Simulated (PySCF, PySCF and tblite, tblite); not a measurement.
# C10H16: conformers and averaged spectra, part 2 of 3

PySCF and tblite. Atoms count from 0. The steps go on from the part before.

## (6) Shieldings, conformer 1: PBE0/pcSseg-1

The job: settings as JSON, then the geometry in Å.

```
{"job": {"xc": "PBE0", "basis": "pcSseg-1", "kind": "nmr", "pop": true}, "charge": 0, "multiplicity": 1}
C     -0.766368     2.621888    -0.679413
C     -0.001568     1.512631    -0.020448
C      1.321117     1.433808    -0.101440
C      2.172655     0.344853     0.480354
C      2.064665    -0.973018    -0.325367
C      1.179928    -1.974679     0.354529
C     -0.139772    -1.902948     0.436476
C     -0.993148    -0.811540    -0.145497
C     -2.451644    -1.259551    -0.211587
C     -0.847557     0.489129     0.687382
H     -0.103232     3.297725    -1.213517
H     -1.319868     3.193697     0.065608
H     -1.488894     2.210732    -1.384489
H      1.854733     2.193364    -0.658336
H      3.211579     0.677682     0.487221
H      1.881225     0.148087     1.515328
H      1.675646    -0.743753    -1.320832
H      3.059045    -1.404204    -0.448445
H      1.689726    -2.797867     0.838192
H     -0.675478    -2.668126     0.983223
H     -0.650084    -0.599904    -1.165289
H     -3.067852    -0.497342    -0.684421
H     -2.838785    -1.444979     0.788784
H     -2.539880    -2.177015    -0.790560
H     -0.409523     0.243472     1.657507
H     -1.837713     0.910471     0.868310
```

Standard output:

```text
coarse grid: 20784 points
cycle   1  E = -389.9929975062  dE =  1.239e+00  |g| = 4.947e-01  |ddm| = 4.557e+00
cycle   2  E = -389.9894166706  dE =  3.581e-03  |g| = 5.231e-01  |ddm| = 1.056e+00
cycle   3  E = -390.0627019260  dE = -7.329e-02  |g| = 4.495e-02  |ddm| = 6.002e-01
cycle   4  E = -390.0630324436  dE = -3.305e-04  |g| = 2.421e-02  |ddm| = 8.195e-02
cycle   5  E = -390.0631604313  dE = -1.280e-04  |g| = 7.155e-03  |ddm| = 2.798e-02
cycle   6  E = -390.0631711471  dE = -1.072e-05  |g| = 2.615e-03  |ddm| = 7.609e-03
cycle   7  E = -390.0631727610  dE = -1.614e-06  |g| = 3.389e-04  |ddm| = 2.363e-03
final grid: 198032 points
cycle   8  E = -390.1262949158  dE = -7.867e-05  |g| = 1.032e-02  |ddm| = 5.542e-02
cycle   9  E = -390.1262887708  dE =  6.145e-06  |g| = 1.150e-02  |ddm| = 2.186e-02
cycle  10  E = -390.1263236094  dE = -3.484e-05  |g| = 8.638e-04  |ddm| = 1.227e-02
cycle  11  E = -390.1263237569  dE = -1.475e-07  |g| = 3.554e-04  |ddm| = 1.335e-03
cycle  12  E = -390.1263237839  dE = -2.706e-08  |g| = 1.367e-04  |ddm| = 3.902e-04
cycle  13  E = -390.1263237883  dE = -4.377e-09  |g| = 3.960e-05  |ddm| = 1.574e-04
cycle  14  E = -390.1263237887  dE = -3.945e-10  |g| = 4.124e-06  |ddm| = 3.939e-05
converged SCF energy = -390.1263237887

GIAO shielding tensors (ppm)
atom      isotropic    diamagn.    paramagn.     s11        s22        s33       span
  0 C      157.855     245.966     -88.111    133.730    153.968    185.867     52.137
  1 C       36.499     260.921    -224.422    -82.612     36.555    155.553    238.164
  2 C       51.588     254.685    -203.098    -57.435     72.152    140.046    197.482
  3 C      154.013     249.733     -95.720    142.651    149.136    170.252     27.600
  4 C      153.212     249.798     -96.586    140.589    147.502    171.545     30.955
  5 C       46.006     254.722    -208.716    -73.490     55.881    155.628    229.118
  6 C       37.003     255.533    -218.529    -80.502     57.416    134.096    214.598
  7 C      147.296     246.501     -99.205    136.087    139.901    165.899     29.812
  8 C      160.254     246.516     -86.262    137.704    159.724    183.334     45.630
  9 C      139.115     248.937    -109.823    116.672    136.863    163.809     47.137
 10 H       29.967      29.603       0.365     25.647     28.735     35.520      9.874
 11 H       29.771      28.322       1.449     26.004     27.780     35.529      9.526
 12 H       29.554      30.190      -0.636     25.488     29.220     33.953      8.465
 13 H       25.542      33.684      -8.141     22.327     25.461     28.840      6.512
 14 H       29.614      30.964      -1.350     24.354     28.155     36.334     11.979
 15 H       29.769      32.035      -2.266     27.633     28.396     33.277      5.644
 16 H       29.660      31.971      -2.311     27.583     28.664     32.734      5.151
 17 H       29.566      30.731      -1.164     24.447     27.904     36.347     11.900
 18 H       25.324      30.726      -5.402     22.507     25.703     27.761      5.255
 19 H       25.674      32.551      -6.877     22.739     24.954     29.330      6.592
 20 H       29.509      33.643      -4.134     26.617     30.426     31.484      4.867
 21 H       30.615      30.305       0.311     25.791     29.524     36.531     10.740
 22 H       30.540      30.551      -0.011     27.365     28.519     35.736      8.370
 23 H       30.598      29.327       1.271     26.277     27.792     37.724     11.447
 24 H       29.220      32.973      -3.753     27.588     28.421     31.651      4.063
 25 H       30.232      34.581      -4.349     25.830     30.579     34.289      8.459
```

Run time: 81 s. Hardware: 1 thread of Arm Neoverse V1, shared host; peak memory 1.3 GiB.

Key values: HOMO -6.49 eV, LUMO 0.38 eV; dipole 0.25 D.

Orbitals, density, ELF and potential are computed afterwards from the orbital file.

Frontier orbitals at PBE0/pcSseg-1, with the share of their density that lies nearest to each atom:

| orbital | energy (eV) | lies on |
| --- | --- | --- |
| HOMO | -6.49 | C1, C2 about 24 % each; C5, C6 about 7 % each |
| LUMO | 0.38 | C5, C6 about 21 % each; C1, C2 about 10 % each |

ELF in a plane through or near 8 of the atoms.

Values, 10 rows by 14 columns:
```
0.00 0.00 0.00 0.00 0.00 0.00 0.00 0.00 0.00 0.00 0.00 0.00 0.00 0.00
0.00 0.00 0.00 0.00 0.00 0.00 0.00 0.00 0.00 0.00 0.00 0.00 0.00 0.00
0.00 0.00 0.00 0.02 0.03 0.01 0.96 0.90 0.01 0.90 0.78 0.01 0.00 0.00
0.00 0.00 0.04 0.89 0.97 0.17 0.59 0.34 0.65 0.96 0.71 0.01 0.00 0.00
0.00 0.00 0.09 0.38 0.34 0.47 0.63 0.25 0.29 0.37 0.14 0.05 0.00 0.00
0.00 0.00 0.00 0.01 0.38 0.69 0.38 0.20 0.23 0.24 0.65 0.58 0.02 0.00
0.00 0.00 0.00 0.00 0.02 0.10 0.52 0.60 0.14 0.57 0.91 0.99 0.20 0.00
0.00 0.00 0.00 0.09 0.88 0.98 0.46 0.09 0.61 0.60 0.01 0.00 0.00 0.00
0.00 0.00 0.00 0.00 0.16 0.16 0.15 0.02 0.00 0.00 0.00 0.00 0.00 0.00
0.00 0.00 0.00 0.00 0.00 0.00 0.00 0.00 0.00 0.00 0.00 0.00 0.00 0.00
```
The map spans 11.6 Å across and 12.0 Å up, centred on the molecule. Atoms in the plane (x, y in Å): C1 (-0.2, -1.5), C3 (2.1, -0.6), C6 (0.2, 1.9), H11 (-1.7, -2.9), H14 (3.1, -1.1), H18 (2.1, 2.6), H19 (-0.2, 2.9), H22 (-2.5, 2.0).

log10 of the density (e/Å³) in the same plane.

Values, 10 rows by 14 columns:
```
-4.0 -4.0 -4.0 -4.0 -4.0 -4.0 -4.0 -4.0 -4.0 -4.0 -4.0 -4.0 -4.0 -4.0
-4.0 -4.0 -4.0 -4.0 -4.0 -3.7 -3.1 -3.1 -3.5 -3.5 -3.7 -4.0 -4.0 -4.0
-4.0 -4.0 -3.3 -2.4 -2.2 -2.1 -1.0 -1.0 -1.7 -1.3 -1.8 -2.9 -4.0 -4.0
-4.0 -3.5 -2.1 -0.6  0.0 -0.8 -0.3  0.4  0.0  0.1 -1.0 -2.3 -3.6 -4.0
-4.0 -3.3 -2.0 -0.9 -0.5 -0.3  0.0 -0.6 -0.7 -0.5 -1.0 -1.7 -2.8 -4.0
-4.0 -4.0 -2.8 -2.0 -1.1 -0.2  0.2 -0.7 -0.7  0.5 -0.2 -1.0 -2.4 -3.9
-4.0 -4.0 -3.7 -2.4 -1.6 -0.8  0.2  0.3  0.3 -0.3 -0.5 -0.9 -2.3 -3.9
-4.0 -4.0 -3.6 -2.1 -0.7  0.3 -0.3 -1.0 -0.8 -1.1 -2.2 -2.8 -3.7 -4.0
-4.0 -4.0 -4.0 -2.9 -2.0 -1.5 -1.6 -2.2 -2.7 -2.9 -3.7 -4.0 -4.0 -4.0
-4.0 -4.0 -4.0 -4.0 -4.0 -3.7 -3.6 -4.0 -4.0 -4.0 -4.0 -4.0 -4.0 -4.0
```
The map spans 11.6 Å across and 12.0 Å up, centred on the molecule. Atoms in the plane (x, y in Å): C1 (-0.2, -1.5), C3 (2.1, -0.6), C6 (0.2, 1.9), H11 (-1.7, -2.9), H14 (3.1, -1.1), H18 (2.1, 2.6), H19 (-0.2, 2.9), H22 (-2.5, 2.0).

On the surface of density 0.002 e/bohr³ the electrostatic potential runs from -0.80 V near C2 to 0.56 V near H12.

## (7) Shieldings, conformer 2: PBE0/pcSseg-1

The job: settings as JSON, then the geometry in Å.

```
{"job": {"xc": "PBE0", "basis": "pcSseg-1", "kind": "nmr", "pop": false}, "charge": 0, "multiplicity": 1}
C      2.507811     1.233145    -0.107622
C      1.143828     0.754169    -0.512082
C      0.989986    -0.108914    -1.508395
C     -0.313471    -0.677921    -1.973495
C     -0.662051    -1.973054    -1.207353
C     -0.265370    -1.969523     0.242813
C     -0.422274    -0.980924     1.109198
C     -1.045746     0.349742     0.808926
C     -1.726716     0.917434     2.053990
C      0.013498     1.351547     0.290510
H      2.556501     2.321322    -0.150993
H      3.277863     0.824071    -0.756467
H      2.721785     0.930546     0.917529
H      1.869561    -0.485876    -2.013959
H     -1.103926     0.061586    -1.854352
H     -0.249308    -0.917437    -3.037634
H     -1.738259    -2.157565    -1.291364
H     -0.153041    -2.809311    -1.690993
H      0.196844    -2.886400     0.585971
H     -0.068423    -1.109873     2.124038
H     -1.815105     0.207201     0.047003
H     -1.007919     1.047598     2.861058
H     -2.508995     0.243569     2.397700
H     -2.176271     1.884131     1.835067
H      0.449097     1.858131     1.154360
H     -0.490944     2.115219    -0.310179
```

Standard output:

```text
coarse grid: 20784 points
cycle   1  E = -389.9899472524  dE =  1.250e+00  |g| = 5.035e-01  |ddm| = 4.577e+00
cycle   2  E = -389.9817027429  dE =  8.245e-03  |g| = 5.483e-01  |ddm| = 1.114e+00
cycle   3  E = -390.0618664595  dE = -8.016e-02  |g| = 5.287e-02  |ddm| = 6.468e-01
cycle   4  E = -390.0623111281  dE = -4.447e-04  |g| = 2.899e-02  |ddm| = 8.569e-02
cycle   5  E = -390.0624950141  dE = -1.839e-04  |g| = 9.108e-03  |ddm| = 3.031e-02
cycle   6  E = -390.0625133441  dE = -1.833e-05  |g| = 2.737e-03  |ddm| = 9.935e-03
cycle   7  E = -390.0625151172  dE = -1.773e-06  |g| = 3.076e-04  |ddm| = 2.452e-03
final grid: 198032 points
cycle   8  E = -390.1271289299  dE = -1.027e-04  |g| = 1.031e-02  |ddm| = 5.535e-02
cycle   9  E = -390.1271236285  dE =  5.301e-06  |g| = 1.131e-02  |ddm| = 2.114e-02
cycle  10  E = -390.1271572698  dE = -3.364e-05  |g| = 9.386e-04  |ddm| = 1.191e-02
cycle  11  E = -390.1271574364  dE = -1.665e-07  |g| = 3.969e-04  |ddm| = 1.489e-03
cycle  12  E = -390.1271574699  dE = -3.351e-08  |g| = 1.491e-04  |ddm| = 4.335e-04
cycle  13  E = -390.1271574748  dE = -4.901e-09  |g| = 5.217e-05  |ddm| = 1.705e-04
cycle  14  E = -390.1271574754  dE = -6.738e-10  |g| = 9.945e-06  |ddm| = 5.334e-05
converged SCF energy = -390.1271574754

GIAO shielding tensors (ppm)
atom      isotropic    diamagn.    paramagn.     s11        s22        s33       span
  0 C      156.215     245.768     -89.553    131.678    150.151    186.817     55.140
  1 C       39.408     260.202    -220.794    -77.172     42.206    153.189    230.361
  2 C       56.528     256.162    -199.634    -51.173     79.653    141.105    192.279
  3 C      155.573     249.923     -94.350    142.394    158.564    165.760     23.366
  4 C      156.648     247.460     -90.812    137.090    163.186    169.669     32.579
  5 C       50.370     254.455    -204.085    -65.402     62.281    154.229    219.631
  6 C       43.221     257.149    -213.928    -73.196     64.340    138.518    211.715
  7 C      150.098     247.301     -97.203    137.803    150.704    161.788     23.985
  8 C      162.186     245.657     -83.470    146.634    154.199    185.726     39.092
  9 C      142.708     248.190    -105.482    112.893    144.486    170.745     57.851
 10 H       29.855      28.272       1.583     25.817     28.064     35.684      9.867
 11 H       30.047      29.771       0.275     25.835     28.680     35.625      9.790
 12 H       29.899      30.137      -0.238     26.020     28.903     34.775      8.755
 13 H       26.104      34.410      -8.307     23.037     26.758     28.517      5.480
 14 H       29.282      33.432      -4.150     26.285     29.263     32.299      6.014
 15 H       29.723      30.670      -0.948     25.170     27.266     36.732     11.562
 16 H       29.092      29.675      -0.583     25.545     26.606     35.126      9.582
 17 H       29.660      30.365      -0.705     24.310     28.382     36.287     11.977
 18 H       25.964      31.888      -5.924     23.124     26.286     28.483      5.359
 19 H       26.213      33.907      -7.694     23.765     26.291     28.582      4.817
 20 H       29.043      34.328      -5.285     24.777     29.813     32.538      7.760
 21 H       31.020      30.505       0.515     27.365     29.217     36.480      9.115
 22 H       30.405      28.802       1.603     25.697     27.873     37.645     11.948
 23 H       30.523      29.174       1.350     26.252     28.287     37.031     10.779
 24 H       30.450      34.126      -3.676     24.783     32.257     34.311      9.529
 25 H       28.842      31.923      -3.081     25.716     27.474     33.336      7.619
```

It took 71 s on 1 thread of Arm Neoverse V1, shared host; peak memory 1.3 GiB.

Key values: HOMO -6.48 eV, LUMO 0.47 eV; dipole 0.25 D.

## (8) Shieldings, conformer 3: PBE0/pcSseg-1

The job: settings as JSON, then the geometry in Å.

```
{"job": {"xc": "PBE0", "basis": "pcSseg-1", "kind": "nmr", "pop": false}, "charge": 0, "multiplicity": 1}
C     -0.783798     2.577800    -0.650602
C     -0.042270     1.467864     0.035448
C      1.284027     1.421018     0.028279
C      2.188887     0.391266     0.645429
C      1.721620    -1.072850     0.520422
C      1.116432    -1.346933    -0.821027
C     -0.150045    -1.169794    -1.164094
C     -1.293101    -0.693013    -0.305905
C     -1.920144    -1.875211     0.440475
C     -0.920891     0.432897     0.680425
H     -0.102296     3.260853    -1.150846
H     -1.373468     3.142115     0.072298
H     -1.470571     2.167669    -1.390310
H      1.814040     2.223179    -0.471025
H      3.164470     0.482158     0.162200
H      2.334267     0.623200     1.706389
H      2.591447    -1.719199     0.662370
H      1.011332    -1.313142     1.308507
H      1.810216    -1.691452    -1.577612
H     -0.438361    -1.414819    -2.179203
H     -2.052811    -0.290440    -0.986516
H     -2.778496    -1.544759     1.022141
H     -1.197178    -2.328596     1.114608
H     -2.250657    -2.635498    -0.263949
H     -0.435067     0.021839     1.562449
H     -1.848627     0.906462     1.012922
```

Standard output:

```text
coarse grid: 20784 points
cycle   1  E = -389.9912544792  dE =  1.248e+00  |g| = 5.020e-01  |ddm| = 4.572e+00
cycle   2  E = -389.9821878235  dE =  9.067e-03  |g| = 5.508e-01  |ddm| = 1.109e+00
cycle   3  E = -390.0627305921  dE = -8.054e-02  |g| = 4.917e-02  |ddm| = 6.458e-01
cycle   4  E = -390.0631642248  dE = -4.336e-04  |g| = 2.192e-02  |ddm| = 8.472e-02
cycle   5  E = -390.0632674512  dE = -1.032e-04  |g| = 6.419e-03  |ddm| = 2.600e-02
cycle   6  E = -390.0632761691  dE = -8.718e-06  |g| = 2.075e-03  |ddm| = 6.695e-03
final grid: 198032 points
cycle   7  E = -390.1280366040  dE = -9.113e-05  |g| = 1.098e-02  |ddm| = 5.323e-02
cycle   8  E = -390.1280221766  dE =  1.443e-05  |g| = 1.338e-02  |ddm| = 2.282e-02
cycle   9  E = -390.1280675253  dE = -4.535e-05  |g| = 2.145e-03  |ddm| = 1.359e-02
cycle  10  E = -390.1280686098  dE = -1.085e-06  |g| = 6.117e-04  |ddm| = 2.454e-03
cycle  11  E = -390.1280687026  dE = -9.278e-08  |g| = 1.263e-04  |ddm| = 7.640e-04
cycle  12  E = -390.1280687059  dE = -3.319e-09  |g| = 4.652e-05  |ddm| = 1.758e-04
cycle  13  E = -390.1280687064  dE = -5.030e-10  |g| = 9.362e-06  |ddm| = 4.258e-05
converged SCF energy = -390.1280687064

GIAO shielding tensors (ppm)
atom      isotropic    diamagn.    paramagn.     s11        s22        s33       span
  0 C      158.427     246.070     -87.643    134.141    153.691    187.451     53.310
  1 C       41.398     260.731    -219.332    -76.033     43.903    156.325    232.357
  2 C       56.574     253.834    -197.260    -48.900     80.887    137.736    186.636
  3 C      157.259     247.158     -89.899    140.016    161.358    170.402     30.386
  4 C      155.875     249.876     -94.001    140.879    160.263    166.484     25.604
  5 C       51.538     256.170    -204.632    -62.351     62.276    154.690    217.041
  6 C       42.911     255.335    -212.424    -78.266     56.780    150.219    228.485
  7 C      149.253     247.298     -98.045    135.069    150.083    162.606     27.538
  8 C      164.320     245.463     -81.143    149.935    158.416    184.608     34.672
  9 C      142.380     249.337    -106.957    124.402    145.408    157.331     32.929
 10 H       30.030      29.897       0.134     25.946     28.680     35.465      9.519
 11 H       29.878      28.469       1.409     25.974     27.708     35.953      9.979
 12 H       29.710      30.484      -0.773     25.190     29.553     34.389      9.199
 13 H       26.145      33.318      -7.173     22.832     26.408     29.195      6.363
 14 H       29.680      30.377      -0.698     24.011     28.751     36.276     12.266
 15 H       29.084      29.799      -0.714     25.228     26.891     35.134      9.906
 16 H       29.723      30.362      -0.639     25.121     27.408     36.640     11.519
 17 H       29.041      33.262      -4.221     25.451     29.518     32.155      6.704
 18 H       25.989      31.925      -5.936     23.172     26.871     27.925      4.753
 19 H       25.712      32.643      -6.931     23.841     25.757     27.537      3.696
 20 H       29.332      33.366      -4.034     25.601     28.053     34.344      8.743
 21 H       30.627      29.064       1.564     26.099     28.147     37.635     11.536
 22 H       30.660      30.017       0.643     26.066     30.754     35.159      9.093
 23 H       30.288      28.653       1.635     25.968     27.648     37.247     11.280
 24 H       29.173      34.205      -5.032     26.778     29.644     31.097      4.319
 25 H       29.884      33.252      -3.368     25.937     28.862     34.853      8.915
```

Wall time 63 s (1 thread of Arm Neoverse V1, shared host); peak memory 1.3 GiB.

Key values: HOMO -6.48 eV, LUMO 0.51 eV; dipole 0.30 D.

## (9) Shieldings, conformer 4: PBE0/pcSseg-1

The job: settings as JSON, then the geometry in Å.

```
{"job": {"xc": "PBE0", "basis": "pcSseg-1", "kind": "nmr", "pop": false}, "charge": 0, "multiplicity": 1}
C      1.352372    -0.935239    -1.899195
C      1.122122    -0.253745    -0.583038
C      1.522876     0.995426    -0.377625
C      1.358063     1.816221     0.871644
C     -0.057697     1.775054     1.489664
C     -1.101202     1.632379     0.427771
C     -1.544773     0.469971    -0.024191
C     -1.120958    -0.883547     0.482060
C     -1.818992    -1.982422    -0.318149
C      0.420985    -1.073856     0.464443
H      1.924526    -1.852217    -1.757716
H      1.893027    -0.289665    -2.586830
H      0.401439    -1.205264    -2.356674
H      2.029269     1.507955    -1.185790
H      2.082527     1.489928     1.625505
H      1.597501     2.851566     0.621934
H     -0.138683     0.946276     2.192356
H     -0.218619     2.699260     2.049109
H     -1.464276     2.551174    -0.012399
H     -2.281089     0.458977    -0.816535
H     -1.451064    -0.976162     1.525851
H     -2.899462    -1.864397    -0.258338
H     -1.562739    -2.965781     0.071633
H     -1.528846    -1.941248    -1.365443
H      0.631984    -2.131334     0.292032
H      0.830663    -0.816696     1.441194
```

Standard output:

```text
coarse grid: 20784 points
cycle   1  E = -389.9857704101  dE =  1.252e+00  |g| = 5.048e-01  |ddm| = 4.579e+00
cycle   2  E = -389.9763895164  dE =  9.381e-03  |g| = 5.536e-01  |ddm| = 1.118e+00
cycle   3  E = -390.0578411997  dE = -8.145e-02  |g| = 5.094e-02  |ddm| = 6.493e-01
cycle   4  E = -390.0583061903  dE = -4.650e-04  |g| = 2.246e-02  |ddm| = 8.260e-02
cycle   5  E = -390.0584074881  dE = -1.013e-04  |g| = 8.376e-03  |ddm| = 2.677e-02
cycle   6  E = -390.0584218751  dE = -1.439e-05  |g| = 3.252e-03  |ddm| = 9.321e-03
cycle   7  E = -390.0584245318  dE = -2.657e-06  |g| = 5.067e-04  |ddm| = 3.304e-03
final grid: 198032 points
cycle   8  E = -390.1243038668  dE = -1.202e-04  |g| = 1.108e-02  |ddm| = 6.338e-02
cycle   9  E = -390.1242946712  dE =  9.196e-06  |g| = 1.264e-02  |ddm| = 2.329e-02
cycle  10  E = -390.1243360349  dE = -4.136e-05  |g| = 1.620e-03  |ddm| = 1.342e-02
cycle  11  E = -390.1243365496  dE = -5.147e-07  |g| = 7.274e-04  |ddm| = 2.260e-03
cycle  12  E = -390.1243366785  dE = -1.289e-07  |g| = 1.577e-04  |ddm| = 7.468e-04
cycle  13  E = -390.1243366838  dE = -5.272e-09  |g| = 5.778e-05  |ddm| = 1.987e-04
cycle  14  E = -390.1243366846  dE = -7.803e-10  |g| = 1.228e-05  |ddm| = 5.663e-05
converged SCF energy = -390.1243366846

GIAO shielding tensors (ppm)
atom      isotropic    diamagn.    paramagn.     s11        s22        s33       span
  0 C      155.714     246.514     -90.800    132.737    147.981    186.424     53.687
  1 C       41.870     261.062    -219.192    -77.963     45.161    158.411    236.373
  2 C       55.539     253.900    -198.361    -50.998     80.266    137.349    188.346
  3 C      158.638     247.508     -88.869    140.339    164.312    171.264     30.925
  4 C      155.401     250.351     -94.950    138.213    159.330    168.661     30.448
  5 C       49.126     256.113    -206.987    -69.131     59.408    157.101    226.232
  6 C       41.786     255.530    -213.744    -72.662     64.265    133.755    206.418
  7 C      152.606     246.726     -94.121    135.039    159.005    163.773     28.734
  8 C      159.862     247.165     -87.303    135.188    160.981    183.417     48.228
  9 C      143.883     247.942    -104.059    123.715    148.343    159.592     35.877
 10 H       29.887      28.840       1.047     26.126     27.788     35.749      9.624
 11 H       29.963      30.203      -0.239     25.835     28.546     35.508      9.672
 12 H       29.766      30.720      -0.954     25.166     30.193     33.940      8.774
 13 H       26.120      33.869      -7.749     22.861     26.447     29.053      6.191
 14 H       29.178      29.955      -0.777     25.480     26.815     35.238      9.758
 15 H       29.738      30.367      -0.629     24.129     28.540     36.546     12.418
 16 H       29.412      33.020      -3.608     26.268     29.444     32.523      6.254
 17 H       29.679      30.128      -0.448     25.055     27.070     36.913     11.858
 18 H       25.868      32.451      -6.584     23.055     26.531     28.017      4.962
 19 H       26.074      33.591      -7.517     23.096     26.103     29.022      5.926
 20 H       28.918      32.136      -3.218     24.431     28.182     34.141      9.709
 21 H       30.413      29.141       1.272     25.788     27.737     37.715     11.927
 22 H       30.659      29.773       0.886     26.573     28.351     37.054     10.481
 23 H       30.471      31.171      -0.701     26.240     30.411     34.762      8.522
 24 H       30.213      33.620      -3.407     26.958     28.965     34.714      7.756
 25 H       28.963      33.463      -4.500     26.299     28.213     32.376      6.077
```

Run time: 66 s. Hardware: 1 thread of Arm Neoverse V1, shared host; peak memory 1.3 GiB.

Key values: HOMO -6.46 eV, LUMO 0.42 eV; dipole 0.28 D.

[end of part 2 of 3]
